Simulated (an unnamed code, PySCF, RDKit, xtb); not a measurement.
**CHBeN: from the formula to a structure**

Given the formula CHBeN and nothing else, which arrangement of the atoms is the most stable in the gas at 298.15 K, and what are its properties?

The funnel: GFN2-xTB relaxations, single points with a density functional, relaxations at BLYP-D3(BJ)/def2-SVP, harmonic vibrations, and a last energy at a higher level. All values are calculated.

7 further runs of the same task are left out: 7 set aside as unsound or not needed.

### Step 1. Candidates

All bonding patterns within simple valence rules are listed by program: one Lewis structure each, at most two rings and one unusual centre or charged pair. O–O, O–halogen and N–halogen bonds and N–N–N chains are not drawn. That gives 4 candidates.

```
label            SMILES     spin
 c254    [BeH][N+]#[C-]  singlet
 c569        [BeH][C]#N  singlet
 c601    [Be]1[CH]=[N]1  singlet
 c864  [Be]1[C-]=[NH+]1  singlet
```

Candidates are built by distance geometry, with a force field where one applies, in up to four conformers (letters a to d). 16 starts with atoms placed at random are added, to find patterns that the rules miss.

### Step 2. First filter: tight binding

All 20 starts are relaxed the same way. One of them, c727 (atoms placed at random), in full:

The input, start.xyz:

```xyz
4
c727
C     -0.148380    -0.870520     1.701760
Be    -1.200690     0.116420     0.834850
N     -1.566940    -0.458720    -0.677960
H     -0.328520     1.399550     0.383660
```

Run with:

```sh
$ xtb start.xyz --gfn 2 --opt
```

The log of the run (excerpt; [...] marks lines left out):

```text
* xtb version 6.7.1
[...]
          :  # basis functions                  13          :
[...]
          :  # electrons                        12          :
[...]
          :  Hamiltonian                  GFN2-xTB          :
[...]
          :  net charge                          0          :
          :  unpaired electrons                  0          :
[...]
   *** convergence criteria satisfied after 75 iterations ***
[...]
   *** GEOMETRY OPTIMIZATION CONVERGED AFTER 34 ITERATIONS ***
[...]
   *** convergence criteria satisfied after 3 iterations ***
[...]
         ::                     SUMMARY                     ::
         :::::::::::::::::::::::::::::::::::::::::::::::::::::
         :: total energy              -6.203544241900 Eh    ::
         :: gradient norm              0.000758479217 Eh/a0 ::
         :: HOMO-LUMO gap              4.174647768039 eV    ::
         ::.................................................::
         :: SCC energy                -6.313312607679 Eh    ::
         :: -> isotropic ES           -0.040687275968 Eh    ::
         :: -> anisotropic ES          0.007181273511 Eh    ::
         :: -> anisotropic XC          0.001867758147 Eh    ::
         :: -> dispersion             -0.001158438281 Eh    ::
         :: repulsion energy           0.109768365779 Eh    ::
         :: add. restraining           0.000000000000 Eh    ::
         :: total charge               0.000000000000 e     ::
         :::::::::::::::::::::::::::::::::::::::::::::::::::::
[...]
         6        2.0000           -0.4074203             -11.0865 (HOMO)
         7                         -0.2540048              -6.9118 (LUMO)
[...]
     #   Z          covCN         q      C6AA      α(0)
     1   6 C        0.925    -0.101    38.728    10.423
     2   4 Be       1.681     0.511    14.185     8.815
     3   7 N        1.690    -0.204    26.116     7.552
     4   1 H        0.887    -0.206    11.305     5.262
[...]
     #   Z sym  total        # sym  WBO       # sym  WBO       # sym  WBO
 ---------------------------------------------------------------------------
     1   6 C    2.777 --     3 N    2.612     2 Be   0.162
     2   4 Be   2.046 --     4 H    0.954     3 N    0.931     1 C    0.162
     3   7 N    3.544 --     1 C    2.612     2 Be   0.931
     4   1 H    0.958 --     2 Be   0.954
 ---------------------------------------------------------------------------
[...]
molecular dipole:
                 x           y           z       tot (Debye)
 q only:       -0.009       0.599      -0.139
   full:       -0.030       0.663      -0.149       1.728
molecular quadrupole (traceless):
[...]
          | TOTAL ENERGY               -6.203544241900 Eh   |
          | GRADIENT NORM               0.000758479217 Eh/α |
          | HOMO-LUMO GAP               4.174647768039 eV   |
           -------------------------------------------------
[...]
```

### Step 3. The minima found

19 of the 20 relaxations converged; 13 ended on a minimum already found. 6 distinct structures remain:

```
label             start      SMILES after     spin  energy (kcal/mol)
 c570  random and drawn    [BeH][N+]#[C-]  singlet                0.0
 c334            random    [BeH][N+]#[C-]  singlet                0.7
c569a             drawn        [BeH][C]#N  singlet                1.3
c601a  drawn and random    [Be]1[CH]=[N]1  singlet               60.7
c864a  drawn and random  [Be]1[C-]=[NH+]1  singlet               75.3
 c550            random     [Be][C][NH] ‡  singlet               79.4
```

‡ marks the bonded skeleton alone, with all bonds drawn single: no Lewis structure was assigned that passes a check against the bond lengths.

### Step 4. Second filter: single points

A choice of the minima (the low ones first, few conformers of a pattern, up to a cap) and the lowest that fell apart get a single point at r2SCAN-D4/def2-SVP on the tight-binding geometry, and one at HF/STO-3G for comparison. The lowest singlets are also tried as triplets at the same geometry (label ending in t). The first, c570:

The input, input.yaml:

```yaml
basis:
  gaussian: {orbitals: def2-SVP}
crystal:
  periodic: [false, false, false]
  atoms:
    - {symbol: C, position_ang: [0.640523, -0.724024, -1.628165]}
    - {symbol: Be, position_ang: [-0.700767, 0.840619, 0.121556]}
    - {symbol: N, position_ang: [0.063097, -0.045278, -0.867485]}
    - {symbol: H, position_ang: [-1.331623, 1.571003, 0.938273]}
hamiltonian: {xc: {name: r2SCAN}, dispersion: d4}
scf: {lower_state_search: "off"}
output: {orbitals: {seedname: orbitals}}
```

Run with:

```sh
$ dft run input.yaml --threads 1 --pin off --max-ram 2610MiB --events-out events.jsonl --progress --plain --runs-dir runs
```

The log of the run:

```text
Warning: RAYON_NUM_THREADS=1 ignored (pool sized by the plan → 1); use --threads N
Functional definition: r2SCAN
  name "r2SCAN"
  parameter k0 = 0.174
  parameter k1 = 0.065
  parameter a1 = 4.9479
  exchange = r2scan_x(k0 = k0, k1 = k1, a1 = a1)
  correlation = r2scan_c
these checks for a lower state are left out or cut short: stability, starts, cluster_reference, orbital_swaps, neighbouring_geometries, increment
522 factors; their error is unknown
mean field evaluation 1: about -2935.7016 eV, gradient 4.2e1 eV
mean field evaluation 2: about -2930.1799 eV, gradient 6.4e1 eV
mean field evaluation 4: about -2939.5778 eV, gradient 3.4e0 eV
mean field evaluation 8: about -2939.5897 eV, gradient 1.9e-2 eV
mean field -2939.58966804 eV, -108.0279277751 hartree, gradient 1.4e-6 eV, S^2 0.000000; 0 other end points of the search recorded, 0 dependent functions left out
reference -2939.58968078 eV, -108.0279282432 hartree; 9, 9 occupied and 33, 33 virtual orbitals, 522 factors
Total energy: -2939.60169899 eV, -108.0283699044 hartree
Checks for a lower state left out: stability, starts, cluster_reference, orbital_swaps, neighbouring_geometries, increment
```

It took 0.46 s on 1 thread of Intel Xeon 6975P-C (Granite Rapids), shared host.

Relative energies in kcal/mol, each column from its lowest structure that stays in one piece:

```
 label          SMILES     spin  GFN2-xTB  HF/STO-3G  r2SCAN-D4/def2-SVP
  c570  [BeH][N+]#[C-]  singlet       0.0        0.0                 0.0
  c334  [BeH][N+]#[C-]  singlet       0.7        1.1                 1.1
 c569a      [BeH][C]#N  singlet       1.3        8.5                 3.6
 c601a  [Be]1[CH]=[N]1  singlet      60.7       76.2                59.1
 c570t  [BeH][N+]#[C-]  triplet         –          –               106.1
c569at      [BeH][C]#N  triplet         –          –               130.7
```

### Step 5. Third filter: density-functional geometries

3 candidates are relaxed at BLYP-D3(BJ)/def2-SVP (chosen among the lowest in one piece). The first, c570:

The input, input.yaml:

```yaml
crystal:
  periodic: [false, false, false]
  atoms:
    - {symbol: C, position_ang: [0.640523, -0.724024, -1.628165]}
    - {symbol: Be, position_ang: [-0.700767, 0.840619, 0.121556]}
    - {symbol: N, position_ang: [0.063097, -0.045278, -0.867485]}
    - {symbol: H, position_ang: [-1.331623, 1.571003, 0.938273]}
basis:
  gaussian: {orbitals: def2-SVP}
magnetization: {spin_polarized: false, initial_magnetization: 0}
hamiltonian: {xc: {name: BLYP}, dispersion: d3bj}
scf: {lower_state_search: off}
relax: {f_tol: 0.003}
```

Run with:

```sh
$ dft run input.yaml --threads 1 --pin off --max-ram 2610MiB --events-out events.jsonl --progress --plain --runs-dir runs
```

The log of the run (excerpt; [...] marks lines left out):

```text
Warning: RAYON_NUM_THREADS=1 ignored (pool sized by the plan → 1); use --threads N
[...]
Functional definition: BLYP
  name "BLYP"
[...]
522 factors; their error is unknown
[...]
mean field -2940.79927007 eV, -108.0723798297 hartree, gradient 1.9e-6 eV, S^2 0.000000; 0 other end points of the search recorded, 0 dependent functions left out
[...]
reference -2940.79955224 eV, -108.0723901993 hartree; 9, 9 occupied and 33, 33 virtual orbitals, 522 factors
relax step   1: F+E_penalty+E_count = -2940.91877565 eV  Δ(F+E_penalty+E_count) = +0.000e0 eV  max|allowed force component| = 1.684e0 eV/Å  Δτ_max = 0.0000 Å  (13 SCF iters, accepted)
[...]
relax step   4: F+E_penalty+E_count = -2940.97758090 eV  Δ(F+E_penalty+E_count) = -1.082e-5 eV  max|allowed force component| = 6.288e-3 eV/Å  Δτ_max = 0.0008 Å  (12 SCF iters, accepted)
[...]
relax step   5: F+E_penalty+E_count = -2940.97759035 eV  Δ(F+E_penalty+E_count) = -9.448e-6 eV  max|allowed force component| = 1.914e-3 eV/Å  Δτ_max = 0.0024 Å  (20 SCF iters, accepted)
Total energy: -2940.97787285 eV, -108.0789433608 hartree
Atom 0 at     0.659595    -0.743522    -1.649352 Å, force     0.000765    -0.000450    -0.000826 eV/Å
Atom 1 at    -0.698052     0.836684     0.117967 Å, force    -0.001700     0.000556    -0.001914 eV/Å
Atom 2 at     0.065584    -0.051599    -0.875797 Å, force    -0.000112     0.000163     0.001812 eV/Å
Atom 3 at    -1.355897     1.600757     0.971362 Å, force     0.001047    -0.000269     0.000927 eV/Å
Dipole moment:    -0.200399     0.233697     0.261823 e Å
Checks for a lower state left out: stability, starts, cluster_reference, orbital_swaps, neighbouring_geometries, increment
```

Run time: 1.9 s. Hardware: 1 thread of Intel Xeon 6975P-C (Granite Rapids), shared host.

Energy change by step (eV): 0.0000, -0.0562, -0.0588, -0.0588, -0.0588.

After the run. Bond lengths: C1–N3 1.196 Å, Be2–N3 1.536 Å, Be2–H4 1.321 Å. Angles: C1–N3–Be2 180.0°, N3–Be2–H4 179.9°.

### Step 6. After refinement

```
label     spin  r2SCAN-D4/def2-SVP (kcal/mol)  BLYP-D3(BJ)/def2-SVP, relaxed (kcal/mol)   time                  note
 c334  singlet                            1.1                                       0.0  2.2 s  same minimum as c570
 c570  singlet                            0.0                                       0.0  1.9 s                      
c569a  singlet                            3.6                                       3.1  1.8 s
```

c334: Bond lengths: C1–N3 1.196 Å, Be2–N3 1.536 Å, Be2–H4 1.321 Å. Angles: C1–N3–Be2 180.0°, N3–Be2–H4 180.0°.

c570: Bond lengths: C1–N3 1.196 Å, Be2–N3 1.536 Å, Be2–H4 1.321 Å. Angles: C1–N3–Be2 180.0°, N3–Be2–H4 179.9°.

c569a: Bond lengths: C1–Be2 1.660 Å, C1–N3 1.176 Å, Be2–H4 1.323 Å. Angles: Be2–C1–N3 180.0°, C1–Be2–H4 180.0°.

### Step 7. Vibrations and thermal terms

The lowest few in one piece go on as finalists. Harmonic vibrations at BLYP-D3(BJ)/def2-SVP test each finalist and give the zero-point energy and the thermal terms. The first, c570:

The input, input.yaml:

```yaml
crystal:
  periodic: [false, false, false]
  atoms:
    - {symbol: C, position_ang: [0.000000, 0.000000, -1.995174]}
    - {symbol: Be, position_ang: [0.000000, 0.000000, 0.736798]}
    - {symbol: N, position_ang: [0.000000, 0.000000, -0.799350]}
    - {symbol: H, position_ang: [0.000000, 0.000000, 2.057726]}
basis:
  gaussian:
    orbitals: def2-SVP
hamiltonian:
  xc: {name: BLYP}
  dispersion: d3bj
scf:
  lower_state_search: "off"
phonons: {}
```

Run with:

```sh
$ dft run input.yaml --threads 1 --pin off --max-ram 2610MiB --events-out events.jsonl --progress --plain --runs-dir runs
```

The log of the run (excerpt; [...] marks lines left out):

```text
Warning: RAYON_NUM_THREADS=1 ignored (pool sized by the plan → 1); use --threads N
[... 2 set-up lines as earlier in the session ...]
[...]
522 factors; their error is unknown
[...]
mean field -2940.85896135 eV, -108.0745734439 hartree, gradient 1.2e-6 eV, S^2 0.000000; 0 other end points of the search recorded, 0 dependent functions left out
[...]
reference -2940.85924385 eV, -108.0745838256 hartree; 9, 9 occupied and 33, 33 virtual orbitals, 522 factors
[...]
522 factors; their error is unknown
mean field -2940.85895978 eV, -108.0745733862 hartree, gradient 5.3e-7 eV, S^2 0.000000; 0 other end points of the search recorded, 0 dependent functions left out
[...]
reference -2940.85924228 eV, -108.0745837679 hartree; 9, 9 occupied and 33, 33 virtual orbitals, 522 factors
[...]
522 factors; their error is unknown
[...]
522 factors; their error is unknown
mean field -2940.85889057 eV, -108.0745708428 hartree, gradient 1.2e-6 eV, S^2 0.000000; 0 other end points of the search recorded, 0 dependent functions left out
[...]
reference -2940.85917305 eV, -108.0745812238 hartree; 9, 9 occupied and 33, 33 virtual orbitals, 522 factors
Total energy: -2940.97787413 eV, -108.0789434078 hartree
Atom 0 at     0.000000     0.000000    -1.995174 Å, force     0.000000    -0.000000    -0.001157 eV/Å
Atom 1 at     0.000000     0.000000     0.736798 Å, force    -0.000000     0.000000    -0.000042 eV/Å
Atom 2 at     0.000000     0.000000    -0.799350 Å, force    -0.000000     0.000000     0.001281 eV/Å
Atom 3 at     0.000000     0.000000     2.057726 Å, force     0.000000    -0.000000    -0.000082 eV/Å
Dipole moment:    -0.000000     0.000000     0.404133 e Å
Vibrations: 207.02 207.02 589.66 589.66 917.69 2090.76 2227.16 cm⁻¹, zero-point energy 0.423342 eV
Checks for a lower state left out: stability, starts, cluster_reference, orbital_swaps, neighbouring_geometries, increment
```

It took 6 s on 1 thread of Intel Xeon 6975P-C (Granite Rapids), shared host.

### Step 8. Thermal terms of the finalists

At 298.15 K and 1 atm, ideal gas, rigid rotor and harmonic oscillator:

```
label          SMILES     spin  point group  lowest mode (cm⁻¹)  zero-point (kcal/mol)  G − E (kcal/mol)
 c570  [BeH][N+]#[C-]  singlet          C∞v                 207                    9.8              -4.1
c569a      [BeH][C]#N  singlet          C∞v                 252                    9.9              -3.9
```

### Step 9. Last filter: a higher level

Single points at CCSD(T)/def2-TZVPP on the refined geometries decide the order.

c570, CCSD(T)/def2-TZVPP:

Changes to input.yaml since step 7:

```diff
@@ -8,9 +8,3 @@
 basis:
-  gaussian:
-    orbitals: def2-SVP
-hamiltonian:
-  xc: {name: BLYP}
-  dispersion: d3bj
-scf:
-  lower_state_search: "off"
-phonons: {}
+  gaussian: {orbitals: def2-TZVPP}
+correlation: {method: ccsd_t, frozen_orbitals: {H: 0, "N": 1, C: 1, Be: 0}}
```

Run with:

```sh
$ dft run input.yaml --threads 1 --pin off --max-ram 2610MiB --events-out events.jsonl --progress --plain --runs-dir runs
```

The log of the run (excerpt; [...] marks lines left out):

```text
Warning: RAYON_NUM_THREADS=1 ignored (pool sized by the plan → 1); use --threads N
Functional definition: HF
  name "HF"
[...]
621 factors; integrals over basis functions are off by at most 1.2e-3 eV
[...]
mean field -2927.55672900 eV, -107.5857254217 hartree, gradient 2.5e-6 eV, S^2 0.000000; 0 other end points of the search recorded, 0 dependent functions left out
2 core orbitals not correlated: weight in the atoms' cores, before any rotation towards them, 1.000 or more for the frozen orbitals, at most 0.000 for the correlated occupied ones
reference -2927.55672900 eV, -107.5857254217 hartree; 7, 7 occupied and 86, 86 virtual orbitals, 621 factors
second order -10.62518207 eV of doubles, -0.00000000 eV of singles
cycle   1  -10.66944798 eV  change   -4.4e-2 eV  update   9.2e-2
[...]
cycle   9  -11.10627773 eV  change    9.9e-6 eV  update   8.1e-6
perturbative correction -0.51359856 eV, -0.0188743989 hartree
Total energy: -2939.17660529 eV, -108.0127479989 hartree
```

Wall time 2 s (1 thread of Intel Xeon 6975P-C (Granite Rapids), shared host).

### Step 10. c569a at CCSD(T)/def2-TZVPP

The input, input.yaml:

```yaml
crystal:
  periodic: [false, false, false]
  atoms:
    - {symbol: C, position_ang: [0.000000, 0.000000, -0.866490]}
    - {symbol: Be, position_ang: [0.000000, 0.000000, 0.793018]}
    - {symbol: "N", position_ang: [0.000000, 0.000000, -2.042429]}
    - {symbol: H, position_ang: [0.000000, 0.000000, 2.115901]}
basis:
  gaussian:
    orbitals: def2-TZVPP
correlation:
  method: ccsd_t
  frozen_orbitals: {H: 0, "N": 1, C: 1, Be: 0}
total_charge: 0
```

Run with:

```sh
$ dft run input.yaml --threads 1 --pin off --max-ram 2610MiB --events-out events.jsonl --progress --plain --runs-dir runs
```

The log of the run (excerpt; [...] marks lines left out):

```text
Warning: RAYON_NUM_THREADS=1 ignored (pool sized by the plan → 1); use --threads N
[... 2 set-up lines as earlier in the session ...]
[...]
621 factors; integrals over basis functions are off by at most 1.3e-3 eV
[...]
mean field -2927.07392686 eV, -107.5679827702 hartree, gradient 2.6e-6 eV, S^2 0.000000; 0 other end points of the search recorded, 0 dependent functions left out
2 core orbitals not correlated: weight in the atoms' cores, before any rotation towards them, 1.000 or more for the frozen orbitals, at most 0.000 for the correlated occupied ones
reference -2927.07392686 eV, -107.5679827702 hartree; 7, 7 occupied and 86, 86 virtual orbitals, 621 factors
second order -11.09906417 eV of doubles, -0.00000000 eV of singles
cycle   1  -10.91779550 eV  change    1.8e-1 eV  update   9.4e-2
[...]
cycle   9  -11.41211055 eV  change   -8.8e-6 eV  update   8.8e-6
perturbative correction -0.54201581 eV, -0.0199187137 hartree
Total energy: -2939.02805322 eV, -108.0072888111 hartree
```

It took 1.9 s on 1 thread of Intel Xeon 6975P-C (Granite Rapids), shared host.

### Step 11. Free energies and the winner

Energies in kcal/mol from c570; G adds the thermal terms to the CCSD(T)/def2-TZVPP energy. The columns left of the relaxed level are at the tight-binding geometries.

```
label          SMILES     spin  GFN2-xTB  HF/STO-3G  r2SCAN-D4/def2-SVP  BLYP-D3(BJ)/def2-SVP  HF/def2-TZVPP  MP2/def2-TZVPP  CCSD(T)/def2-TZVPP    G  share at equilibrium     T1
 c570  [BeH][N+]#[C-]  singlet       0.0        0.0                 0.0                   0.0            0.0             0.0                 0.0  0.0                99.8 %  0.015
c569a      [BeH][C]#N  singlet       1.3        8.5                 3.6                   3.1           11.1             0.2                 3.4  3.6                 0.2 %  0.013
```

Lowest found: c570, `[BeH][N+]#[C-]`, a singlet of point group C∞v. Bond lengths: C1–N3 1.196 Å, Be2–N3 1.536 Å, Be2–H4 1.321 Å. Angles: C1–N3–Be2 180.0°, N3–Be2–H4 180.0°.

```xyz
4

C     0.0000    0.0000   -1.9952
Be    0.0000    0.0000    0.7368
N     0.0000    0.0000   -0.7994
H     0.0000    0.0000    2.0577
```

### Step 12. Density, orbitals and dipole (PBE0/def2-TZVPD)

The input, input.yaml:

```yaml
crystal:
  periodic: [false, false, false]
  atoms:
    - {symbol: C, position_ang: [0.000000, 0.000000, -1.995174]}
    - {symbol: Be, position_ang: [0.000000, 0.000000, 0.736798]}
    - {symbol: N, position_ang: [0.000000, 0.000000, -0.799350]}
    - {symbol: H, position_ang: [0.000000, 0.000000, 2.057726]}
basis:
  gaussian: {orbitals: def2-TZVPD}
total_charge: 0
hamiltonian: {xc: pbe0}
output: {forces: true, orbitals: {seedname: orbitals}}
```

Run with:

```sh
$ dft run input.yaml --threads 1 --pin off --max-ram 2610MiB --events-out events.jsonl --progress --plain --runs-dir runs
```

The log of the run (excerpt; [...] marks lines left out):

```text
Warning: RAYON_NUM_THREADS=1 ignored (pool sized by the plan → 1); use --threads N
Functional definition: PBE0
  name "PBE0"
[...]
561 factors; their error is unknown
[...]
mean field -2941.04372096 eV, -108.0813632341 hartree, gradient 3.2e-5 eV, S^2 0.000000; 0 other end points of the search recorded, 0 dependent functions left out
[...]
reference -2941.04375465 eV, -108.0813644723 hartree; 9, 9 occupied and 96, 96 virtual orbitals, 561 factors
Total energy: -2941.04375465 eV, -108.0813644723 hartree
Atom 0 at     0.000000     0.000000    -1.995174 Å, force    -0.000000     0.000000     2.243170 eV/Å
Atom 1 at     0.000000     0.000000     0.736798 Å, force     0.000000     0.000000    -0.382915 eV/Å
Atom 2 at     0.000000     0.000000    -0.799350 Å, force     0.000000    -0.000000    -1.918693 eV/Å
Atom 3 at     0.000000     0.000000     2.057726 Å, force    -0.000000    -0.000000     0.058438 eV/Å
Dipole moment:     0.000000    -0.000000     0.444928 e Å
```

Wall time 0.89 s (1 thread of Intel Xeon 6975P-C (Granite Rapids), shared host).

[end of part 1 of 2]
